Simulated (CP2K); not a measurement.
**C3H4F2Ge (SMILES C#[C][Ge]([CH3])([F])[F]): PM6**

Aim: the vertical electron affinity of C3H4F2Ge at PM6, from 2 runs. 

Program for the calculation: CP2K 2026.2.

2 further runs of the same task are left out: 2 set aside as unsound or not needed.

## (1) The structure to begin with

C3H4F2Ge: 10 atoms, total charge 0, spin state singlet. SMILES: `C#[C][Ge]([CH3])([F])[F]`. Geometry: a rough force-field guess.

Bond lengths: C1–C2 1.218 Å, C2–Ge3 1.910 Å, Ge3–C4 1.976 Å, Ge3–F5 1.759 Å, Ge3–F6 1.739 Å, C1–H7 1.073 Å, C4–H8 1.077 Å, C4–H9 1.138 Å, C4–H10 1.177 Å. Some angles: C1–C2–Ge3 177.5°, C2–Ge3–C4 105.7°, C2–Ge3–F5 108.9°, C2–Ge3–F6 109.2°, C4–Ge3–F5 109.7°, C4–Ge3–F6 111.4°, F5–Ge3–F6 111.7°, C2–C1–H7 174.2°, Ge3–C4–H8 111.4°, Ge3–C4–H9 110.3°.

## (2) Energy and forces at PM6

Input file calc.inp:

```
&GLOBAL
 PROJECT_NAME calc
 RUN_TYPE ENERGY_FORCE
 PRINT_LEVEL MEDIUM
&END GLOBAL
&FORCE_EVAL
 METHOD QUICKSTEP
 &DFT
  &QS
   METHOD PM6
   EPS_DEFAULT 1.0E-10
   &SE
    &COULOMB
     CUTOFF [angstrom] 50
     RC_RANGE [angstrom] 0
    &END COULOMB
    &EXCHANGE
     CUTOFF [angstrom] 50
     RC_RANGE [angstrom] 0
    &END EXCHANGE
   &END SE
  &END QS
  &POISSON
   PERIODIC NONE
   POISSON_SOLVER ANALYTIC
  &END POISSON
  &SCF
   SCF_GUESS ATOMIC
   EPS_SCF 1.0E-07
   MAX_SCF 80
   &DIAGONALIZATION
    ALGORITHM STANDARD
   &END DIAGONALIZATION
   &MIXING
    METHOD DIRECT_P_MIXING
    ALPHA 0.4
   &END MIXING
  &END SCF
  ! extra output
  &PRINT
   &MOMENTS
    PERIODIC F
    REFERENCE COM
    MAX_MOMENT 1
   &END MOMENTS
   &MO ON
    ENERGIES T
    OCCUPATION_NUMBERS T
    NDIGITS 6
    &EACH
     QS_SCF 0
    &END EACH
    ADD_LAST NUMERIC
   &END MO
   &HIRSHFELD OFF
   &END HIRSHFELD
  &END PRINT
 &END DFT
 &SUBSYS
  ! vacuum box
  &CELL
   ABC 12.6 12.2 11.8
   PERIODIC NONE
  &END CELL
  &COORD
   UNIT bohr
   C      3.1416697     3.2909580    -2.1765866
   C      1.3146825     1.9938500    -1.6493530
   Ge    -1.4549001    -0.1613826    -0.8059682
   C     -0.3862600    -2.0314556     2.2444277
   F     -1.9611578    -2.2911040    -3.3066428
   F     -4.1154456     1.6767540    -0.2173185
   H      4.6186796     4.5888219    -2.6752853
   H      1.2672503    -3.1622677     1.8810334
   H     -0.1562804    -0.6835139     3.9051190
   H     -2.1110131    -3.3176032     2.8060543
  &END COORD
  &TOPOLOGY
   &CENTER_COORDINATES
   &END CENTER_COORDINATES
  &END TOPOLOGY
 &END SUBSYS
 &PRINT
  &FORCES ON
  &END FORCES
 &END PRINT
&END FORCE_EVAL
```

On the command line:

```sh
$ OMP_NUM_THREADS=1 cp2k.psmp -i calc.inp > calc.out 2>&1
```

Standard output (excerpt; [...] marks lines left out):

```text
CP2K| version string:                                       CP2K version 2026.2
[...]
 GLOBAL| Method name                                                        CP2K
[...]
 GLOBAL| Run type                                                   ENERGY_FORCE
[...]
                             - Atoms:                                         10
[...]
                             - Spherical basis functions:                     28
[...]
 Number of electrons:                                                         34
[...]
     1 P_Mix/Diag. 0.40E+00    0.0     0.89705654       -46.4128310207 -4.64E+01
[...]
    22 DIIS/Diag.  0.46E-07    0.0     0.00000005       -53.0938781969  7.11E-15
  *** SCF run converged in    22 steps ***
  Core-core repulsion energy [eV]:                           2403.25292174874858
  Core Hamiltonian energy [eV]:                             -2422.38630291191203
  Two-electron integral energy [eV]:                        -2851.24903777416694
  Electronic energy [eV]:                                   -3848.01082179899595
  Total energy [eV]:                                        -1444.75790005024714
  Atomic reference energy [eV]:                              1440.36862082959487
  Heat of formation [kcal/mol]:                              -101.21919143499277
[...]
 SE_DIPOLE| Moment [Debye]         -2.31227539      -0.08193836      -1.99248691
 SE_DIPOLE| Derivative [a.u.]       0.00000000       0.00000000       0.00000000
 ENERGY| Total FORCE_EVAL ( QS ) energy [hartree]            -53.093878196942491
 FORCES| Atomic forces [hartree/bohr]
 FORCES|   Atom     x               y               z               |f|
 FORCES|      1 -2.12674153E-02 -4.23361503E-03  2.83407049E-03   2.18691199E-02
 FORCES|      2  1.13834461E-03  7.29730572E-04 -6.22517313E-03   6.37033089E-03
 FORCES|      3  4.44616807E-02  2.67533756E-03  1.36976316E-02   4.66006823E-02
 FORCES|      4 -5.46064128E-02  1.11995581E-02 -3.00912030E-03   5.58242351E-02
 FORCES|      5 -1.05631944E-03  1.31875959E-02  1.31664069E-02   1.86650145E-02
 FORCES|      6  6.79583407E-03 -8.06755890E-03 -4.48034267E-03   1.14604685E-02
 FORCES|      7 -1.17397014E-02 -1.55361914E-02  5.90979581E-03   2.03499268E-02
 FORCES|      8  2.42871874E-03 -9.50471740E-04  2.73870340E-03   3.78187356E-03
 FORCES|      9  2.26052487E-03 -1.52188586E-02 -1.83499353E-02   2.39466857E-02
 FORCES|     10  3.15847459E-02  1.62144735E-02 -6.28203682E-03   3.60550872E-02
 FORCES| Sum     1.57512892E-15 -2.22044605E-16  8.74300632E-16
 FORCES| Total atomic force                                       1.81514090E-15
[...]
```

Run time: 0.26 s. Hardware: 1 thread of Arm Neoverse V1, shared host.

## (3) The doublet anion

Input file gas.inp:

```
&GLOBAL
  PROJECT_NAME gas
  RUN_TYPE ENERGY_FORCE
  PRINT_LEVEL MEDIUM
&END GLOBAL

&FORCE_EVAL
  METHOD QS
  &DFT
    CHARGE -1
    MULTIPLICITY 2
    UNRESTRICTED_KOHN_SHAM T
    &QS
      METHOD PM6
      EPS_DEFAULT 1.0E-10
      &SE
        &COULOMB
          CUTOFF [angstrom] 50
          RC_RANGE [angstrom] 0
        &END COULOMB
        &EXCHANGE
          CUTOFF [angstrom] 50
          RC_RANGE [angstrom] 0
        &END EXCHANGE
      &END SE
    &END QS
    &POISSON
      PERIODIC NONE
      POISSON_SOLVER ANALYTIC
    &END POISSON
    &SCF
      SCF_GUESS ATOMIC
      EPS_SCF 1.0E-07
      MAX_SCF 150
      &DIAGONALIZATION
        ALGORITHM STANDARD
      &END DIAGONALIZATION
      &MIXING
        METHOD DIRECT_P_MIXING
        ALPHA 0.4
      &END MIXING
    &END SCF
    &PRINT
      &MOMENTS
        PERIODIC F
        REFERENCE COM
        MAX_MOMENT 1
      &END MOMENTS
      &MO ON
        ENERGIES T
        OCCUPATION_NUMBERS T
        NDIGITS 6
        &EACH
          QS_SCF 0
        &END EACH
        ADD_LAST NUMERIC
      &END MO
      &HIRSHFELD OFF
      &END HIRSHFELD
    &END PRINT
  &END DFT
  &SUBSYS
    &CELL
      ABC [angstrom] 12.6 12.2 11.8
      PERIODIC NONE
    &END CELL
    &COORD
      UNIT bohr
      C      3.1416697     3.2909580    -2.1765866
      C      1.3146825     1.9938500    -1.6493530
      Ge    -1.4549001    -0.1613826    -0.8059682
      C     -0.3862600    -2.0314556     2.2444277
      F     -1.9611578    -2.2911040    -3.3066428
      F     -4.1154456     1.6767540    -0.2173185
      H      4.6186796     4.5888219    -2.6752853
      H      1.2672503    -3.1622677     1.8810334
      H     -0.1562804    -0.6835139     3.9051190
      H     -2.1110131    -3.3176032     2.8060543
    &END COORD
    &TOPOLOGY
      &CENTER_COORDINATES
      &END CENTER_COORDINATES
    &END TOPOLOGY
  &END SUBSYS
  &PRINT
    &FORCES ON
    &END FORCES
  &END PRINT
&END FORCE_EVAL
```

On the command line:

```sh
$ OMP_NUM_THREADS=1 cp2k.psmp -i gas.inp -o gas.out
```

Standard output (excerpt; [...] marks lines left out):

```text
CP2K| version string:                                       CP2K version 2026.2
[...]
 GLOBAL| Method name                                                        CP2K
[...]
 GLOBAL| Run type                                                   ENERGY_FORCE
[...]
                             - Atoms:                                         10
[...]
                             - Spherical basis functions:                     28
[...]
 Number of electrons:                                                         18
[...]
     1 P_Mix/Diag. 0.40E+00    0.0     0.45197908       -46.7214603325 -4.67E+01
[...]
    34 DIIS/Diag.  0.60E-07    0.0     0.00000005       -53.1104090416 -5.68E-14
  *** SCF run converged in    34 steps ***
  Core-core repulsion energy [eV]:                           2403.25292174874858
  Core Hamiltonian energy [eV]:                             -2466.66307405331645
  Two-electron integral energy [eV]:                        -2763.59514980983658
  Electronic energy [eV]:                                   -3848.46064895823429
  Total energy [eV]:                                        -1445.20772720948594
  Atomic reference energy [eV]:                              1440.36862082959487
  Heat of formation [kcal/mol]:                              -111.59245297857828
[...]
 SE_DIPOLE| Moment [Debye]         -2.44570608       0.13301113      -2.35578914
 SE_DIPOLE| Derivative [a.u.]       0.00000000       0.00000000       0.00000000
 ENERGY| Total FORCE_EVAL ( QS ) energy [hartree]            -53.110409041592312
[...]
```

Wall time 0.32 s (1 thread of Arm Neoverse V1, shared host).

## (4) Results

At PM6:

| quantity | value |
| --- | --- |
| singlet C3H4F2Ge: total energy | -53.09388 Eh |
| singlet C3H4F2Ge: dipole moment | 3.05 D |
| singlet C3H4F2Ge: HOMO energy | -11.17 eV |
| singlet C3H4F2Ge: heat of formation at this unrelaxed shape | -101.2 kcal/mol |
| singlet C3H4F2Ge: largest force on an atom | 2.871 eV/Å |
| doublet anion: total energy | -53.11041 Eh |
| doublet anion: HOMO energy (highest over α and β) | -0.79 eV |
| doublet anion: heat of formation at this unrelaxed shape | -111.6 kcal/mol |
| doublet anion: largest force on an atom | 2.431 eV/Å |
| vertical electron affinity (to the doublet anion) | 0.450 eV |

At fixed nuclei the extra electron is bound by 0.45 eV (10.4 kcal/mol). The largest force (singlet C3H4F2Ge) is 2.87 eV/Å: the shape isn't a stationary point for this species at this level. A minimal valence basis can't be trusted even for the sign of an electron affinity.
